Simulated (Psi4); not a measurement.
# CH3ClFIn (SMILES [CH3][In]([F])[Cl]): OMP2/def2-SVP (core potential, density fitting for correlation)

Aim: the energy change on altering one bond length of CH3ClFIn at OMP2/def2-SVP (core potential, density fitting for correlation), from 2 runs. 

The results are computed with Psi4 1.11.

6 further runs of the same task are left out: 5 that didn't finish, 1 set aside as unsound or not needed. Runs told in other sessions of the task aren't counted.

## 1. Starting point

CH3ClFIn: 7 atoms, total charge 0, spin state singlet. As SMILES, `[CH3][In]([F])[Cl]`. The coordinates come from a PBE0-D4/def2-TZVP relaxation.

Bond lengths: C1–In2 2.122 Å, In2–F3 1.947 Å, In2–Cl4 2.316 Å, C1–H5 1.089 Å, C1–H6 1.090 Å, C1–H7 1.088 Å. Angles: C1–In2–F3 121.8°, C1–In2–Cl4 129.4°, F3–In2–Cl4 108.8°, In2–C1–H5 109.1°, In2–C1–H6 108.9°, In2–C1–H7 109.1°, H5–C1–H6 109.2°, H5–C1–H7 110.4°, H6–C1–H7 110.2°.

## 2. The energy at OMP2/def2-SVP (core potential, density fitting for correlation)

ch3clfin.json

```json
{
 "schema_name": "qcschema_input",
 "schema_version": 1,
 "molecule": {
  "schema_name": "qcschema_molecule",
  "schema_version": 2,
  "symbols": ["C", "In", "F", "Cl", "H", "H", "H"],
  "geometry": [-0.73850497, 1.79788543, 0.80747997, 0.73888291, -1.59889727, -0.72622175, 4.35770844, -2.12688675, -1.13478054, -1.37647651, -5.15649568, -2.14578401, -2.1030762, 2.59459397, -0.51173783, -1.68431289, 1.37137425, 2.5860902, 0.80559025, 3.118804, 1.12476499],
  "molecular_charge": 0,
  "molecular_multiplicity": 1,
  "fix_symmetry": "c1",
  "fix_com": true,
  "fix_orientation": true
 },
 "driver": "energy",
 "model": {
  "method": "omp2",
  "basis": "def2-SVP"
 },
 "keywords": {
  "puream": true,
  "e_convergence": 1e-09,
  "d_convergence": 1e-08,
  "scf_type": "pk",
  "num_frozen_docc": 11
 }
}
```

Command:

```
$ psi4 --qcschema ch3clfin.json -n 1 --memory 2200MB
```

stdout:

```text
Psi4 1.11 release

   => Loading Basis Set <=

    Name: DEF2-SVP
    Role: ORBITAL
    Keyword: BASIS

    !!!  WARNING: ECP capability is in beta. Please check occupations closely.  !!!

         ---------------------------------------------------------
                                   SCF
                              RHF Reference
                        1 Threads,   2098 MiB Core
         ---------------------------------------------------------

  ==> Geometry <==

    Molecular point group: c1
    Full point group: C1

    Geometry (in Bohr), charge = 0, multiplicity = 1:

       Center              X                  Y                   Z               Mass
    ------------   -----------------  -----------------  -----------------  -----------------
         C           -0.738504970000     1.797885430000     0.807479970000    12.000000000000
         IN           0.738882910000    -1.598897270000    -0.726221750000   114.903878776000
         F            4.357708440000    -2.126886750000    -1.134780540000    18.998403162730
         CL          -1.376476510000    -5.156495680000    -2.145784010000    34.968852682000
         H           -2.103076200000     2.594593970000    -0.511737830000     1.007825032230
         H           -1.684312890000     1.371374250000     2.586090200000     1.007825032230
         H            0.805590250000     3.118804000000     1.124764990000     1.007825032230

  Running in c1 symmetry.

  Rotational constants: A =      0.11999  B =      0.03677  C =      0.02830 [cm^-1]
  Rotational constants: A =   3597.15474  B =   1102.34600  C =    848.27607 [MHz]
  Nuclear repulsion =  240.938697026497664

  Charge       = 0
  Multiplicity = 1
  Electrons    = 56
  Nalpha       = 28
  Nbeta        = 28

  ==> Algorithm <==

  SCF Algorithm Type is PK.
  DIIS enabled.
  MOM disabled.
  Fractional occupation disabled.
  Guess Type is SAD.
  Energy threshold   = 1.00e-09
  Density threshold  = 1.00e-08
  Integral threshold = 1.00e-12

  ==> Primary Basis <==

  Basis Set: DEF2-SVP
    Blend: DEF2-SVP
    Number of shells: 39
    Number of basis functions: 87
    Number of Cartesian functions: 92
    Spherical Harmonics?: true
    Max angular momentum: 2

  Core potential: DEF2-SVP
    Number of shells: 4
    Number of ECP primitives: 18
    Number of ECP core electrons: 28
    Max angular momentum: 3

  ==> Integral Setup <==

  Using in-core PK algorithm.
   Calculation information:
      Number of atoms:                   7
      Number of AO shells:              39
      Number of primitives:             80
      Number of atomic orbitals:        92
      Number of basis functions:        87

      Integral cutoff                 1.00e-12
      Number of threads:                 1

  Performing in-core PK
  Using 14657412 doubles for integral storage.
  We computed 250831 shell quartets total.
  Whereas there are 304590 unique shell quartets.

  ==> DiskJK: Disk-Based J/K Matrices <==

    J tasked:                  Yes
    K tasked:                  Yes
    wK tasked:                  No
    Memory [MiB]:             1573
    Schwarz Cutoff:          1E-12

  Minimum eigenvalue in the overlap matrix is 1.2373392914E-02.
  Reciprocal condition number of the overlap matrix is 2.3406251251E-03.
    Using symmetric orthogonalization.

  ==> Pre-Iterations <==

  SCF Guess: Superposition of Atomic Densities via on-the-fly atomic UHF (no occupation information).

   -------------------------
    Irrep   Nso     Nmo
   -------------------------
     A         87      87
   -------------------------
    Total      87      87
   -------------------------

  ==> Iterations <==

                        Total Energy        Delta E     RMS |[F,P]|

   @RHF iter SAD:  -785.57763928097984   -7.85578e+02   0.00000e+00
   @RHF iter   1:  -787.42877569904147   -1.85114e+00   6.43991e-03 DIIS/ADIIS
   @RHF iter   2:  -787.54244625752062   -1.13671e-01   3.89655e-03 DIIS/ADIIS
   @RHF iter   3:  -787.58369843408570   -4.12522e-02   4.95494e-04 DIIS/ADIIS
   @RHF iter   4:  -787.58503333173599   -1.33490e-03   1.93256e-04 DIIS/ADIIS
   @RHF iter   5:  -787.58531062896350   -2.77297e-04   5.38438e-05 DIIS
   @RHF iter   6:  -787.58533218360731   -2.15546e-05   1.23197e-05 DIIS
   @RHF iter   7:  -787.58533417340345   -1.98980e-06   3.65065e-06 DIIS
   @RHF iter   8:  -787.58533432904323   -1.55640e-07   8.51087e-07 DIIS
   @RHF iter   9:  -787.58533433671323   -7.67000e-09   2.55812e-07 DIIS
   @RHF iter  10:  -787.58533433748084   -7.67614e-10   6.19878e-08 DIIS
   @RHF iter  11:  -787.58533433754076   -5.99130e-11   1.61079e-08 DIIS
   @RHF iter  12:  -787.58533433754451   -3.75167e-12   3.55280e-09 DIIS
  Energy and wave function converged.

  ==> Post-Iterations <==

    Orbital Energies [Eh]
    ---------------------

    Doubly Occupied:

       1A   -104.769852     2A    -26.199467     3A    -11.261319
       4A    -10.532099     5A     -8.006518     6A     -8.004345
       7A     -8.004171     8A     -5.426460     9A     -3.688570
      10A     -3.682199    11A     -3.679348    12A     -1.450909
      13A     -1.103228    14A     -1.077695    15A     -1.073617
      16A     -1.070919    17A     -1.067600    18A     -1.021750
      19A     -0.941511    20A     -0.605836    21A     -0.589925
      22A     -0.589050    23A     -0.567452    24A     -0.563784
      25A     -0.505500    26A     -0.453824    27A     -0.450987
      28A     -0.429272

    Virtual:

      29A      0.049222    30A      0.069593    31A      0.132601
      32A      0.148383    33A      0.222721    34A      0.233027
      35A      0.245514    36A      0.294039    37A      0.300477
      38A      0.373199    39A      0.406363    40A      0.464706
      41A      0.511370    42A      0.549197    43A      0.575996
      44A      0.626508    45A      0.695941    46A      0.754084
      47A      0.842140    48A      0.862082    49A      0.874132
      50A      0.901036    51A      0.903365    52A      1.044827
      53A      1.062798    54A      1.068256    55A      1.090988
      56A      1.131843    57A      1.161238    58A      1.237722
      59A      1.265872    60A      1.456778    61A      1.466085
      62A      1.595142    63A      1.612610    64A      1.613028
      65A      1.688406    66A      1.767803    67A      1.982098
      68A      1.992478    69A      2.003009    70A      2.078074
      71A      2.235589    72A      2.261527    73A      2.467940
      74A      2.717104    75A      2.724059    76A      3.026216
      77A      3.239899    78A      3.243036    79A      3.539658
      80A      3.541595    81A      3.551261    82A      3.572741
      83A      3.622340    84A     16.400805    85A     17.189432
      86A     17.618059    87A     61.647734

    Final Occupation by Irrep:
              A
    DOCC [    28 ]
    NA   [    28 ]
    NB   [    28 ]

  @RHF Final Energy:  -787.58533433754451

   => Energetics <=

    Nuclear Repulsion Energy =            240.9386970264976640
    One-Electron Energy =               -1643.4136497038621201
    Two-Electron Energy =                 614.8896183398198900
    Total Energy =                       -787.5853343375445093

Computation Completed

Properties will be evaluated at   0.000000,   0.000000,   0.000000 [a0]

Properties computed using the SCF density matrix

 Multipole Moments:

 ------------------------------------------------------------------------------------
     Multipole            Electronic (a.u.)      Nuclear  (a.u.)        Total (a.u.)
 ------------------------------------------------------------------------------------

 L = 1.  Multiply by 2.5417464519 to convert [e a0] to [Debye]
 Dipole X            :        -24.8045599           23.9229877           -0.8815722
 Dipole Y            :        123.8043335         -122.5071652            1.2971683
 Dipole Z            :         54.5004583          -53.8980126            0.6024457
 Magnitude           :                                                    1.6801059

 ------------------------------------------------------------------------------------

	total time  =          2 seconds =       0.03 minutes
  Constructing Basis Sets for DFOCC...

   => Loading Basis Set <=

    Name: (DEF2-SVP AUX)
    Role: JKFIT
    Keyword: DF_BASIS_SCF

   => Loading Basis Set <=

    Name: (DEF2-SVP AUX)
    Role: RIFIT
    Keyword: DF_BASIS_CC

  Module DFOCC Options:
  ----------------------------------------------------------------------------
  ACTIVE                        => (empty)
  BASIS_RELATIVISTIC            => (empty)
  BENCH                         => (empty)
  CC_DIIS_MAX_VECS              => (empty)
  CC_DIIS_MIN_VECS              => (empty)
  CC_LAMBDA                     => (empty)
  CC_MAXITER                    => (empty)
  CC_TYPE                       => (empty)
  CHOLESKY                      => FALSE           !
  CHOLESKY_TOLERANCE            => (empty)
  CI_TYPE                       => (empty)
  COMPUT_S2                     => (empty)
  CUBEPROP_BASIS_FUNCTIONS      => (empty)
  CUBEPROP_FILEPATH             => (empty)
  CUBEPROP_ISOCONTOUR_THRESHOLD => (empty)
  CUBEPROP_ORBITALS             => (empty)
  CUBEPROP_TASKS                => (empty)
  CUBIC_BASIS_TOLERANCE         => (empty)
  CUBIC_BLOCK_MAX_POINTS        => (empty)
  CUBIC_GRID_OVERAGE            => (empty)
  CUBIC_GRID_SPACING            => (empty)
  CUTOFF                        => (empty)
  DDX                           => (empty)
  DEBUG                         => (empty)
  DERTYPE                       => (empty)
  DF_BASIS_CC                   => (empty)
  DIE_IF_NOT_CONVERGED          => (empty)
  DKH_ORDER                     => (empty)
  DOCC                          => (empty)
  DO_DIIS                       => (empty)
  DO_LEVEL_SHIFT                => (empty)
  DO_SCS                        => FALSE           !
  DO_SOS                        => FALSE           !
  E3_SCALE                      => (empty)
  EKT_IP                        => (empty)
  EXTERNAL_POTENTIAL_SYMMETRY   => (empty)
  E_CONVERGENCE                 => 1e-09           !
  FREEZE_CORE                   => (empty)
  FREEZE_CORE_POLICY            => (empty)
  FROZEN_DOCC                   => (empty)
  FROZEN_UOCC                   => (empty)
  HESS_TYPE                     => (empty)
  INTEGRAL_CUTOFF               => (empty)
  INTEGRAL_PACKAGE              => (empty)
  LEVEL_SHIFT                   => (empty)
  LINEQ_SOLVER                  => (empty)
  LITERAL_CFOUR                 => (empty)
  LS_THC_BASIS_TOLERANCE        => (empty)
  LS_THC_DF                     => (empty)
  LS_THC_PRUNING_SCHEME         => (empty)
  LS_THC_RADIAL_POINTS          => (empty)
  LS_THC_SPHERICAL_POINTS       => (empty)
  LS_THC_S_EPSILON              => (empty)
  LS_THC_WEIGHTS_TOLERANCE      => (empty)
  MAT_NUM_COLUMN_PRINT          => (empty)
  MAX_MOGRAD_CONVERGENCE        => (empty)
  MAX_RADIAL_MOMENT             => (empty)
  MBIS_D_CONVERGENCE            => (empty)
  MBIS_MAXITER                  => (empty)
  MBIS_PRUNING_SCHEME           => (empty)
  MBIS_RADIAL_POINTS            => (empty)
  MBIS_SPHERICAL_POINTS         => (empty)
  MOLDEN_WITH_VIRTUAL           => (empty)
  MOLDEN_WRITE                  => (empty)
  MO_DIIS_NUM_VECS              => (empty)
  MO_MAXITER                    => (empty)
  MO_STEP_MAX                   => (empty)
  MP2_AMP_TYPE                  => (empty)
  MP2_OS_SCALE                  => (empty)
  MP2_SOS_SCALE                 => (empty)
  MP2_SOS_SCALE2                => (empty)
  MP2_SS_SCALE                  => (empty)
  MP2_TYPE                      => (empty)
  MP_TYPE                       => (empty)
  NAT_ORBS                      => FALSE           !
  NUM_FROZEN_DOCC               => 11              !
  NUM_FROZEN_UOCC               => (empty)
  NUM_GPUS                      => (empty)
  OCC_ORBS_PRINT                => (empty)
  OEPROP                        => (empty)
  OO_SCALE                      => (empty)
  OPT_METHOD                    => (empty)
  ORBITAL_OPTIMIZER_PACKAGE     => (empty)
  ORB_OPT                       => TRUE            !
  ORB_RESP_SOLVER               => (empty)
  ORTH_TYPE                     => (empty)
  PARENT_SYMMETRY               => (empty)
  PCG_BETA_TYPE                 => (empty)
  PCG_CONVERGENCE               => (empty)
  PCG_MAXITER                   => (empty)
  PCM                           => (empty)
  PE                            => (empty)
  PPL_TYPE                      => (empty)
  PRINT                         => (empty)
  PRINT_NOONS                   => (empty)
  PROPERTIES                    => (empty)
  PROPERTIES_ORIGIN             => (empty)
  PUREAM                        => TRUE            !
  QCHF                          => (empty)
  QC_MODULE                     => (empty)
  RAS1                          => (empty)
  RAS2                          => (empty)
  RAS3                          => (empty)
  RAS4                          => (empty)
  READ_SCF_3INDEX               => (empty)
  REGULARIZATION                => (empty)
  REG_PARAM                     => (empty)
  RELATIVISTIC                  => (empty)
  REMP_A                        => (empty)
  RESTRICTED_DOCC               => (empty)
  RESTRICTED_UOCC               => (empty)
  RMS_MOGRAD_CONVERGENCE        => (empty)
  R_CONVERGENCE                 => (empty)
  SCF_TYPE                      => PK              !
  SCREENING                     => (empty)
  SCS_TYPE                      => (empty)
  SOCC                          => (empty)
  SOS_TYPE                      => (empty)
  TRIPLES_IABC_TYPE             => (empty)
  WFN                           => (empty)
  WFN_TYPE                      => DF-OMP2         !
  WRITER_FILE_LABEL             => (empty)
  ZORA_BASIS_TOLERANCE          => (empty)
  ZORA_NR_DEBUG                 => (empty)
  ZORA_PRUNING_SCHEME           => (empty)
  ZORA_RADIAL_POINTS            => (empty)
  ZORA_SPHERICAL_POINTS         => (empty)

	Warning: cc_lambda option is changed to TRUE
	For this residual convergence, default PCG convergence is:     1.00e-07
	For this energy convergence, default RMS orbital gradient is:     3.16e-07
	For this energy convergence, default MAX orbital gradient is:     2.00e-06

 ==============================================================================
 ==============================================================================
 ==============================================================================

                      DF-OMP2 (DF-OO-MP2)

 ==============================================================================
 ==============================================================================
 ==============================================================================

	MO Hessian type is changed to 'HF'
	MO spaces...

	 FC   OCC   VIR   FV
	----------------------
	 11   17    59    0
	Number of basis functions in the DF-HF basis: 552
	Number of basis functions in the DF-CC basis: 314

	Minimum required memory for amplitudes:     23.03 MB

	Computing DF-MP2 energy using SCF MOs (Canonical DF-MP2)...
	=======================================================================
	Nuclear Repulsion Energy (a.u.)    :   240.93869702649766
	DF-HF Energy (a.u.)                :  -787.58533433754451
	REF Energy (a.u.)                  :  -787.58533433754451
	DF-MP2 Correlation Energy (a.u.)   :    -0.54875735989242
	DF-MP2 Total Energy (a.u.)         :  -788.13409169743693
	=======================================================================

	Number of independent-pairs: 1839

 ==============================================================================
 ================ Performing DF-OMP2 iterations... ============================
 ==============================================================================
	            Minimizing DF-MP2-L Functional
	            ------------------------------
 Iter       E_total           DE           RMS MO Grad      MAX MO Grad      RMS T2
 ----    ---------------    ----------     -----------      -----------     ----------
	successfully fired up coupled DIIS...
   1     -788.1416085846     -7.51e-03       4.25e-04         6.79e-03        2.00e-05
   2     -788.1419029323     -2.94e-04       1.94e-04         2.42e-03        3.98e-06
   3     -788.1419859185     -8.30e-05       1.45e-04         1.88e-03        3.87e-07
   4     -788.1420535932     -6.77e-05       1.11e-04         1.68e-03        3.22e-07
   5     -788.1421182303     -6.46e-05       7.40e-05         1.26e-03        1.49e-07
   6     -788.1421430486     -2.48e-05       5.83e-05         9.65e-04        1.40e-07
   7     -788.1421629963     -1.99e-05       4.49e-05         6.26e-04        7.20e-08
   8     -788.1421738824     -1.09e-05       3.75e-05         5.77e-04        5.69e-08
   9     -788.1421831204     -9.24e-06       3.24e-05         5.31e-04        4.09e-08
  10     -788.1421887196     -5.60e-06       3.00e-05         5.26e-04        4.66e-08
[... 55 lines of further cycles ...]
  66     -788.1422900359     -1.01e-09       2.21e-07         4.25e-06        2.56e-10
  67     -788.1422900367     -7.91e-10       2.09e-07         4.03e-06        1.29e-10
  68     -788.1422900380     -1.27e-09       1.89e-07         3.65e-06        1.23e-10
  69     -788.1422900397     -1.68e-09       1.63e-07         3.03e-06        2.16e-10
  70     -788.1422900404     -7.24e-10       1.52e-07         2.70e-06        1.02e-10
  71     -788.1422900408     -3.58e-10       1.45e-07         2.57e-06        3.63e-10
  72     -788.1422900412     -4.35e-10       1.37e-07         2.42e-06        1.83e-10
  73     -788.1422900416     -3.55e-10       1.31e-07         2.28e-06        1.71e-10
  74     -788.1422900420     -4.60e-10       1.22e-07         2.06e-06        1.63e-10
  75     -788.1422900423     -3.16e-10       1.17e-07         1.88e-06        7.18e-11

 ==============================================================================
 ======================== DF-OMP2 ITERATIONS ARE CONVERGED ====================
 ==============================================================================

	Computing MP2 energy using optimized MOs...
	=======================================================================
	Nuclear Repulsion Energy (a.u.)    :   240.93869702649766
	DF-HF Energy (a.u.)                :  -787.58533433754451
	REF Energy (a.u.)                  :  -787.57622514514924
	DF-MP2 Correlation Energy (a.u.)   :    -0.55695570478883
	DF-MP2 Total Energy (a.u.)         :  -788.14229004233334
	=======================================================================

	=======================================================================
	================ DF-OMP2 FINAL RESULTS ================================
	=======================================================================
	Nuclear Repulsion Energy (a.u.)    :   240.93869702649766
	DF-HF Energy (a.u.)                :  -787.58533433754451
	REF Energy (a.u.)                  :  -787.57622514514924
	DF-OMP2 Correlation Energy (a.u.)  :    -0.55695570478497
	Edfomp2 - Eref (a.u.)              :    -0.56606489718024
	DF-OMP2 Total Energy (a.u.)        :  -788.14229004232948
	=======================================================================

	total time  =         52 seconds =       0.87 minutes

    Psi4 run time: 0:00:54.76
```

The result, in JSON:

```text
{
 "driver": "energy",
 "model": {
  "method": "omp2",
  "basis": "def2-SVP"
 },
 "success": true,
 "return_result": -788.1422900423295,
 "properties": {
  "calcinfo_nbasis": 87,
  "calcinfo_nmo": 87,
  "calcinfo_nalpha": 28,
  "calcinfo_nbeta": 28,
  "calcinfo_natom": 7,
  "nuclear_repulsion_energy": 240.93869702649766,
  "return_energy": -788.1422900423295,
  "scf_one_electron_energy": -1643.4136497038621,
  "scf_two_electron_energy": 614.8896183398199,
  "scf_dipole_moment": [-0.8815721735042494, 1.2971682766603294, 0.6024456834762972],
  "scf_total_energy": -787.5853343375445,
  "scf_iterations": 12,
  "mp2_singles_energy": 0.0,
  "mp2_doubles_energy": -0.5487573598924158,
  "mp2_correlation_energy": -0.54875735989242,
  "mp2_total_energy": -788.1340916974369
 }
}
```

Wall time 56 s (1 thread of AMD EPYC 7R32 (Zen 2), shared host); peak memory 0.33 GiB.

(Part 1 of 2 ends here.)
